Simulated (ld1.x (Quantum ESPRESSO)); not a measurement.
# A PAW potential for cerium, from input to tests

Do these settings give a usable potential? It is generated, then checked for transferability, scattering, ghosts and hardness.

Program: ld1.x (Quantum ESPRESSO) 7.5. Reference atom: PBEsol, scalar-relativistic, spherical and spin-unpolarised. All values are calculated.

### Step 1. Settings

Typed settings, in words:

| Item | Value |
| --- | --- |
| element | cerium (Ce, Z = 58) |
| type | PAW |
| frozen core | [Kr] 4d10 |
| valence charge | 12 |
| reference configuration | 4f1 5s2 5p6 5d1 6s0 6p0 (charge +2) |
| partial waves | 5s (bound): rcut 1.90, rcutus 2.05 bohr; 6s (bound, empty): rcut 1.90, rcutus 2.05 bohr; 5p (bound): rcut 2.35, rcutus 3.30 bohr; 6p (bound, empty): rcut 2.35, rcutus 3.30 bohr; 5d (bound): rcut 2.80, rcutus 3.60 bohr; 5d channel at 0.2 Ry: rcut 2.80, rcutus 3.60 bohr; 4f (bound): rcut 1.50, rcutus 1.85 bohr; 4f channel at 3.72 Ry: rcut 1.50, rcutus 1.85 bohr |
| local potential | all-electron potential smoothed inside 1.80 bohr (lloc = -2) |
| core correction | not asked for |
| augmentation charge | PSQ, inside the norm-conserving radii |

The outer shells as boxes (Hund's rule for the drawing; the calculation is spin-unpolarised):

```
[Kr] core
4d [↑↓][↑↓][↑↓][↑↓][↑↓]
4f [↑ ][  ][  ][  ][  ][  ][  ]
5s [↑↓]
5p [↑↓][↑↓][↑↓]
5d [↑ ][  ][  ][  ][  ]
6s [  ]
6p [  ][  ][  ]
```

The nodes and maxima of the atom's own shells, from an earlier all-electron run, set the scale for the radii.

All-electron outer shells of the reference configuration (PBEsol, scalar-relativistic, ld1.x):

| shell | level (eV) | outermost node (bohr) | outermost maximum (bohr) |
| --- | --- | --- | --- |
| 4p | -223.68 | 0.33 | 0.62 |
| 4d | -123.26 | 0.31 | 0.66 |
| 5s | -53.40 | 0.75 | 1.37 |
| 5p | -35.94 | 0.81 | 1.55 |
| 4f | -18.22 | – | 0.71 |
| 5d | -14.82 | 0.92 | 2.10 |
| 6s | -13.62 | 1.79 | 3.37 |
| 6p | -9.91 | 2.08 | 4.06 |

### Step 2. Generation

Ce.in

```
 &input
   title='Ce', zed=58., rel=1, dft='PBESOL', iswitch=3,
   config='[Xe] 4f1 5d1 6s0 6p0',
   nld=4, rlderiv=3.90, eminld=-6.0, emaxld=5.0, deld=0.02
 /
 &inputp
   pseudotype=3, lpaw=.true., tm=.true., lloc=-2, rcloc=1.80,
   nlcc=.false.,
   which_augfun='PSQ', rmatch_augfun_nc=.true.,
   file_pseudopw='Ce.UPF', file_wfcaegen='ae.wfc', file_wfcncgen='nc.wfc', file_beta='beta', file_chi='chi', file_wfcusgen='us.wfc'
 /
8
5S  1  0   2.00   0.00  1.90  2.05  0.0
6S  2  0   0.00   0.00  1.90  2.05  0.0
5P  2  1   6.00   0.00  2.35  3.30  0.0
6P  3  1   0.00   0.00  2.35  3.30  0.0
5D  3  2   1.00   0.00  2.80  3.60  0.0
5D  3  2   0.00   0.20  2.80  3.60  0.0
4F  4  3   1.00   0.00  1.50  1.85  0.0
4F  4  3   0.00   3.72  1.50  1.85  0.0
 &test
   configts(1)='4f1 5s2 5p6 5d1 6s0 6p0'
 /
```

The run is started by

```sh
$ ld1.x < Ce.in > Ce.out
```

What the program wrote to Ce.out (without the banner and most projector matrices):

```text
     Program LD1 v.7.5
     --------------------------- All-electron run ----------------------------

     Ce
     scalar relativistic calculation

     atomic number is 58.00
     dft =PBESOL   lsd =0 sic =0 latt =0  beta=0.20 tr2=1.0E-14
     Exchange-correlation= PBESOL
                           (   1   4  10   8   0   0   0)
     mesh =1255 r(mesh) = 100.94310 a.u. xmin = -7.00 dx = 0.01250
     1 Ry =  13.60569312 eV, c = 137.03599908

     n l     nl                  e(Ry)          e(Ha)          e(eV)
     1 0     1S 1( 2.00)     -2959.4843     -1479.7421    -40265.8348
     2 0     2S 1( 2.00)      -474.6746      -237.3373     -6458.2776
     2 1     2P 1( 6.00)      -425.2715      -212.6358     -5786.1138
     3 0     3S 1( 2.00)      -102.9407       -51.4704     -1400.5797
     3 1     3P 1( 6.00)       -87.2311       -43.6156     -1186.8398
     4 0     4S 1( 2.00)       -21.5691       -10.7846      -293.4626
     4 1     4P 1( 6.00)       -16.4399        -8.2200      -223.6764
     3 2     3D 1(10.00)       -64.9041       -32.4520      -883.0650
     5 0     5S 1( 2.00)        -3.9250        -1.9625       -53.4024
     5 1     5P 1( 6.00)        -2.6416        -1.3208       -35.9412
     4 2     4D 1(10.00)        -9.0591        -4.5295      -123.2550
     4 3     4F 1( 1.00)        -1.3391        -0.6696       -18.2196
     5 2     5D 1( 1.00)        -1.0891        -0.5445       -14.8174
     6 0     6S 1( 0.00)        -1.0014        -0.5007       -13.6244
     6 1     6P 1( 0.00)        -0.7286        -0.3643        -9.9135

     final scf error:  5.8E-15 reached in  34 iterations

     Etot =  -17712.939444 Ry,   -8856.469722 Ha, -240996.818376 eV

     Ekin =   18773.604541 Ry,    9386.802270 Ha,  255427.902194 eV
     Encl =  -42861.376131 Ry,  -21430.688066 Ha, -583158.730471 eV
     Eh   =    6785.886754 Ry,    3392.943377 Ha,   92326.692745 eV
     Exc  =    -411.054607 Ry,    -205.527304 Ha,   -5592.682844 eV

     normalization and overlap integrals

     s(1S/1S) =  1.000000  <r> =   0.0246  <r2> =    0.0008  r(max) =   0.0158
     s(2S/2S) =  1.000000  <r> =   0.1052  <r2> =    0.0131  r(max) =   0.0887
     s(2P/2P) =  1.000000  <r> =   0.0924  <r2> =    0.0104  r(max) =   0.0717
     s(3S/3S) =  1.000000  <r> =   0.2788  <r2> =    0.0888  r(max) =   0.2534
     s(3P/3P) =  1.000000  <r> =   0.2768  <r2> =    0.0888  r(max) =   0.2502
     s(4S/4S) =  1.000000  <r> =   0.6374  <r2> =    0.4584  r(max) =   0.5928
     s(4P/4P) =  1.000000  <r> =   0.6750  <r2> =    0.5179  r(max) =   0.6154
     s(3D/3D) =  1.000000  <r> =   0.2537  <r2> =    0.0758  r(max) =   0.2049
     s(5S/5S) =  1.000000  <r> =   1.5139  <r2> =    2.5722  r(max) =   1.3697
     s(5P/5P) =  1.000000  <r> =   1.7449  <r2> =    3.4392  r(max) =   1.5520
     s(4D/4D) =  1.000000  <r> =   0.7444  <r2> =    0.6426  r(max) =   0.6551
     s(4F/4F) =  1.000000  <r> =   1.0859  <r2> =    1.5389  r(max) =   0.7061
     s(5D/5D) =  1.000000  <r> =   2.5283  <r2> =    7.3847  r(max) =   2.0950
     s(6S/6S) =  1.000000  <r> =   3.6844  <r2> =   15.1527  r(max) =   3.3688
     s(6P/6P) =  1.000000  <r> =   4.4520  <r2> =   22.1256  r(max) =   4.0636

     ------------------------ End of All-electron run ------------------------

     --------------------- Generating PAW atomic setup --------------------

      Generating local potential from pseudized AE potential:
      Matching radius rcloc =   1.8000
      Enforcing V''(0)=0 (lloc=-2)

      Local pseudo, rcloc= 1.803 Estimated cut-off energy=     9.64 Ry

      Computing core charge for PAW:

       r > 1.09 : true rho core
       r < 1.09 : rho core = a sin(br)/r    a=  16.33  b=   2.48

      Integrated core pseudo-charge :   9.14
      Wfc-us  5S rcutus= 2.043  Estimated cut-off energy=    12.61 Ry
      Wfc-us  6S rcutus= 2.043  Estimated cut-off energy=    23.66 Ry
      Wfc-us  5P rcutus= 3.286  Estimated cut-off energy=     8.25 Ry
      Wfc-us  6P rcutus= 3.286  Estimated cut-off energy=     6.39 Ry
      Wfc-us  5D rcutus= 3.631  Estimated cut-off energy=     9.05 Ry
      Wfc-us  5D rcutus= 3.631  Estimated cut-off energy=     7.67 Ry
      Wfc-us  4F rcutus= 1.849  Estimated cut-off energy=    46.73 Ry
      Wfc-us  4F rcutus= 1.849  Estimated cut-off energy=    45.24 Ry

     Required augmentation: PSQ   radius:    3.600000

     Q pseudized with Bessel functions
     Expected ecutrho=     252.2116 due to l1=  3   l2=  3

     Estimated PAW energy = -473.582191 Ryd

     The PAW screened D coefficients
     7.07457     2.72650     0.00000     0.00000     0.00000     0.00000
     0.00000     0.00000
     2.72650     1.08660     0.00000     0.00000     0.00000     0.00000
     0.00000     0.00000
     0.00000     0.00000    -0.85069    -0.49661     0.00000     0.00000
     0.00000     0.00000
     0.00000     0.00000    -0.49661     0.05672     0.00000     0.00000
     0.00000     0.00000
     0.00000     0.00000     0.00000     0.00000    -0.23863    -0.18631
     0.00000     0.00000
     0.00000     0.00000     0.00000     0.00000    -0.18631     0.06878
     0.00000     0.00000
     0.00000     0.00000     0.00000     0.00000     0.00000     0.00000
    -2.16783     0.44087
     0.00000     0.00000     0.00000     0.00000     0.00000     0.00000
     0.44087     0.54498

     The PAW descreened D coefficients (US)
     0.09850    -0.16867     0.00000     0.00000     0.00000     0.00000
     0.00000     0.00000
    -0.16867    -0.08454     0.00000     0.00000     0.00000     0.00000
     0.00000     0.00000
     0.00000     0.00000     1.88642     1.08456     0.00000     0.00000
     0.00000     0.00000
     0.00000     0.00000     1.08456     0.63983     0.00000     0.00000
     0.00000     0.00000
     0.00000     0.00000     0.00000     0.00000     0.93320     1.09388
     0.00000     0.00000
     0.00000     0.00000     0.00000     0.00000     1.09388   -10.43206
     0.00000     0.00000
     0.00000     0.00000     0.00000     0.00000     0.00000     0.00000
     4.54484     3.21154
     0.00000     0.00000     0.00000     0.00000     0.00000     0.00000
     3.21154     1.49133

     ------------------- End of pseudopotential generation -------------------

     [... the all-electron block is printed once more ...]


     Computing logarithmic derivative in   3.88968
     Message from routine run_pseudo:
     Warning: convergence not achieved
     Computing logarithmic derivative in   3.88968
     Computing the partial wave expansion
     R is outside the sphere for l=    0 j= 0.00
     R is outside the sphere for l=    0 j= 0.00
     R is outside the sphere for l=    1 j= 0.00
     R is outside the sphere for l=    1 j= 0.00
     R is outside the sphere for l=    2 j= 0.00
     R is outside the sphere for l=    2 j= 0.00
     R is outside the sphere for l=    3 j= 0.00
     R is outside the sphere for l=    3 j= 0.00

     ---------------------- Testing the pseudopotential ----------------------

     Ce
     scalar relativistic calculation

     atomic number is 58.00   valence charge is 12.00
     dft = SLA  PW   PSX  PSC   lsd =0 sic =0 latt =0  beta=0.20 tr2=1.0E-14
     mesh =1255 r(mesh) = 100.94310 xmin = -7.00 dx = 0.01250

     n l     nl             e AE (Ry)        e PS (Ry)    De AE-PS (Ry)
     4 3     4F   1( 1.00)       -1.33911       -1.33912        0.00000
     1 0     5S   1( 2.00)       -3.92501       -3.92500       -0.00000
     2 1     5P   1( 6.00)       -2.64163       -2.64163       -0.00000
     3 2     5D   1( 1.00)       -1.08906       -1.08906       -0.00000
     2 0     6S   1( 0.00)       -1.00138       -1.00137       -0.00000
     3 1     6P   1( 0.00)       -0.72863       -0.72863       -0.00000

     eps = 1.8E-10  iter =201

     Etot =  -17712.939444 Ry,   -8856.469722 Ha, -240996.818376 eV
     Etotps =  -473.582190 Ry,    -236.791095 Ha,   -6443.413948 eV

     Ekin =     137.611585 Ry,      68.805793 Ha,    1872.300998 eV
     Encl =    -252.953040 Ry,    -126.476520 Ha,   -3441.601432 eV
     Ehrt =      52.813872 Ry,      26.406936 Ha,     718.569334 eV
     Ecxc =    -411.054608 Ry,    -205.527304 Ha,   -5592.682847 eV

     ---------------------- End of pseudopotential test ----------------------
```

Wall time 8 s (1 thread of Neoverse-V1, shared host). This counts the later configuration tests of the new file too.

Partial waves on a coarse radial grid (AE all-electron, PS pseudo):

| r (bohr) | 4f AE | 4f PS |
| --- | --- | --- |
| 0.180 | 0.1864 | 0.0014 |
| 0.360 | 0.6272 | 0.0196 |
| 0.540 | 0.8929 | 0.0836 |
| 0.720 | 0.9558 | 0.2071 |
| 0.900 | 0.9080 | 0.3679 |
| 1.080 | 0.8172 | 0.5140 |
| 1.260 | 0.7170 | 0.5942 |
| 1.440 | 0.6205 | 0.5917 |
| 1.620 | 0.5327 | 0.5310 |
| 1.800 | 0.4550 | 0.4550 |
| 1.980 | 0.3874 | 0.3874 |
| 2.160 | 0.3291 | 0.3291 |
| 2.340 | 0.2792 | 0.2792 |
| 2.520 | 0.2366 | 0.2366 |
| 2.700 | 0.2004 | 0.2004 |
| 2.880 | 0.1696 | 0.1696 |
| 3.060 | 0.1435 | 0.1435 |
| 3.240 | 0.1213 | 0.1213 |
| 3.420 | 0.1026 | 0.1026 |
| 3.600 | 0.0868 | 0.0868 |
| 3.780 | 0.0734 | 0.0734 |
| 3.960 | 0.0620 | 0.0620 |
| 4.140 | 0.0524 | 0.0524 |
| 4.320 | 0.0443 | 0.0443 |
| 4.500 | 0.0374 | 0.0374 |
| 4.680 | 0.0316 | 0.0316 |

(Continued in part 2 of 2.)
